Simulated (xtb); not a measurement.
**InH5O4 (SMILES [OH][In-]([OH])([OH])[OH2+]) at GFN2-xTB**

Aim: a geometry optimisation of InH5O4. 

The calculation is run with xtb 6.7.1.

6 further runs of the same task are left out: 1 that didn't finish, 5 set aside as unsound or not needed.

## 1. The system as given

InH5O4 has 10 atoms, charge 0, and is taken as a singlet. SMILES: `[OH][In-]([OH])([OH])[OH2+]`. Geometry: a rough force-field guess. This is one conformer, not always the lowest. The run starts from this shape.

Bond lengths: O1–In2 1.969 Å, In2–O3 1.982 Å, In2–O4 1.980 Å, In2–O5 2.021 Å, O1–H6 1.061 Å, O3–H7 1.029 Å, O4–H8 0.994 Å, O5–H9 1.046 Å, O5–H10 0.967 Å. Some angles: O1–In2–O3 107.9°, O1–In2–O4 111.8°, O1–In2–O5 111.0°, O3–In2–O4 108.1°, O3–In2–O5 109.7°, O4–In2–O5 108.2°, In2–O1–H6 104.6°, In2–O3–H7 106.8°, In2–O4–H8 104.1°, In2–O5–H9 102.4°.

## 2. A structure relaxation at GFN2-xTB

File .CHRG:

```
0
```

File .UHF:

```
0
```

File input.xyz:

```xyz
10

O     -1.634800     0.398100     1.349100
In    -0.188900    -0.185000     0.146600
O      1.299400    -0.862800     1.266200
O     -0.774400    -1.649600    -1.050100
O      0.461600     1.346600    -0.999500
H     -2.247100     1.021600     0.747700
H      2.160300    -0.757600     0.711800
H     -1.089700    -2.358400    -0.428100
H      0.857200     2.006100    -0.290100
H      1.239500     0.990000    -1.450700
```

Command:

```bash
$ xtb --gfn2 -o --json -- input.xyz | tee xtb.out
```

The log of the run:

```text
* xtb version 6.7.1
[...]
          :  # basis functions                  31          :
[...]
          :  # electrons                        32          :
[...]
          :  Hamiltonian                  GFN2-xTB          :
[...]
          :  net charge                          0          :
          :  unpaired electrons                  0          :
[...]
   *** convergence criteria satisfied after 11 iterations ***
[...]
   *** GEOMETRY OPTIMIZATION CONVERGED AFTER 64 ITERATIONS ***
[...]
   *** convergence criteria satisfied after 3 iterations ***
[...]
         ::                     SUMMARY                     ::
         :::::::::::::::::::::::::::::::::::::::::::::::::::::
         :: total energy             -20.065002872910 Eh    ::
         :: gradient norm              0.000685466973 Eh/a0 ::
         :: HOMO-LUMO gap              4.103524829712 eV    ::
         ::.................................................::
         :: SCC energy               -20.158325923620 Eh    ::
         :: -> isotropic ES            0.132949244828 Eh    ::
         :: -> anisotropic ES         -0.006314729622 Eh    ::
         :: -> anisotropic XC         -0.002126599842 Eh    ::
         :: -> dispersion             -0.004404278864 Eh    ::
         :: repulsion energy           0.093323050710 Eh    ::
         :: add. restraining           0.000000000000 Eh    ::
         :: total charge              -0.000000000000 e     ::
         :::::::::::::::::::::::::::::::::::::::::::::::::::::
[...]
        16        2.0000           -0.4399734             -11.9723 (HOMO)
        17                         -0.2891716              -7.8688 (LUMO)
[...]
     #   Z          covCN         q      C6AA      α(0)
     1   8          1.558    -0.495    22.856     6.450
     2  49          3.045     0.356   267.004    30.831
     3   8          1.558    -0.513    23.231     6.503
     4   8          1.557    -0.534    23.708     6.569
     5   8          2.230    -0.449    21.759     6.300
     6   1          0.860     0.314     0.674     1.286
     7   1          0.863     0.313     0.676     1.288
     8   1          0.837     0.302     0.711     1.322
     9   1          0.814     0.351     0.584     1.200
    10   1          0.822     0.355     0.573     1.188
[...]
     #   Z sym  total        # sym  WBO       # sym  WBO       # sym  WBO
 ---------------------------------------------------------------------------
     1   8      2.150 --     2      0.954     6      0.877     4      0.149
                             3      0.140
     2  49      3.245 --     1      0.954     3      0.946     4      0.905
                             5      0.355
     3   8      2.132 --     2      0.946     7      0.880     1      0.140
                             4      0.121
     4   8      2.100 --     2      0.905     8      0.885     1      0.149
                             3      0.121
     5   8      2.198 --     9      0.865    10      0.862     2      0.355
     6   1      0.902 --     1      0.877
     7   1      0.902 --     3      0.880
     8   1      0.909 --     4      0.885
     9   1      0.877 --     5      0.865
[...]
molecular dipole:
                 x           y           z       tot (Debye)
 q only:        0.138       0.230      -0.692
   full:        0.022       0.010      -0.682       1.735
molecular quadrupole (traceless):
[...]
          | TOTAL ENERGY              -20.065002872910 Eh   |
          | GRADIENT NORM               0.000685466973 Eh/α |
          | HOMO-LUMO GAP               4.103524829712 eV   |
           -------------------------------------------------
[...]
```

Standard error:

```text
normal termination of xtb
```

It also wrote xtbopt.xyz:

```text
10
 energy: -20.065002872910 gnorm: 0.000685466973 xtb: 6.7.1 (unknown-commit)
O           -1.56446557531736        0.14017969770685        1.65691958646644
In          -0.15419579827809       -0.23858327190615        0.37518597160832
O            1.65804512768530       -0.39142609336178        1.06002364141338
O           -0.67890928032203       -1.06093331000602       -1.32484839835226
O            0.66936517078794        1.39954644789877       -1.05758176849972
H           -2.37664787754901        0.36264407379108        1.20671931063307
H            1.64218075566050       -0.49682648818990        2.00888804169217
H           -1.17653510389937       -1.86835330855546       -1.22105014712987
H            1.60062116886495        1.23388086780479       -0.86299944669167
H            0.46364141236729        0.86887138481816       -1.83835679114017
```

Run time: 0.27 s. Hardware: 1 thread of Arm Neoverse V1, shared host.

Steps, from the record of the run:

| step | energy from the first frame kept (eV) |
| --- | --- |
| 0 | 0.0000 |
| 3 | -1.0063 |
| 6 | -1.0562 |
| 9 | -1.1272 |
| 12 | -1.1646 |
| 15 | -1.2181 |
| 18 | -1.2238 |
| 21 | -1.2578 |
| 24 | -1.2718 |
| 27 | -1.2806 |
| 30 | -1.2868 |
| 33 | -1.2945 |
| 36 | -1.2925 |
| 39 | -1.3051 |
| 42 | -1.3263 |
| 45 | -1.3520 |
| 48 | -1.3413 |
| 51 | -1.3772 |
| 54 | -1.3812 |
| 57 | -1.3824 |
| 60 | -1.3831 |
| 63 | -1.3834 |

After the run. Bond lengths: O1–In2 1.943 Å, In2–O3 1.943 Å, In2–O4 1.960 Å, In2–O5 2.327 Å, O1–H6 0.955 Å, O3–H7 0.955 Å, O4–H8 0.954 Å, O5–H9 0.966 Å, O5–H10 0.966 Å. Some angles: O1–In2–O3 117.4°, O1–In2–O4 117.4°, O1–In2–O5 121.7°, O3–In2–O4 121.5°, O3–In2–O5 86.7°, O4–In2–O5 81.7°, In2–O1–H6 110.6°, In2–O3–H7 110.1°, In2–O4–H8 113.6°, In2–O5–H9 95.5°.

## 3. Results

Level: GFN2-xTB.

| quantity | value |
| --- | --- |
| total energy at the end | -20.06500 Eh |
| dipole moment | 1.74 D |
| HOMO energy | -11.97 eV |
| LUMO energy | -7.87 eV |
| HOMO–LUMO gap | 4.10 eV |
| dispersion energy | -11.56 kJ/mol |
| mean polarisability (D4 model) | 62.9 bohr³ |

In words: At the final geometry: Bond lengths: O1–In2 1.943 Å, In2–O3 1.943 Å, In2–O4 1.960 Å, In2–O5 2.327 Å, O1–H6 0.955 Å, O3–H7 0.955 Å, O4–H8 0.954 Å, O5–H9 0.966 Å, O5–H10 0.966 Å. Some angles: O1–In2–O3 117.4°, O1–In2–O4 117.4°, O1–In2–O5 121.7°, O3–In2–O4 121.5°, O3–In2–O5 86.7°, O4–In2–O5 81.7°, In2–O1–H6 110.6°, In2–O3–H7 110.1°, In2–O4–H8 113.6°, In2–O5–H9 95.5°. The optimisation took 64 steps and changed the energy by -1.383 eV. Mulliken charges run from -0.53 on O4 to +0.36 on In2.
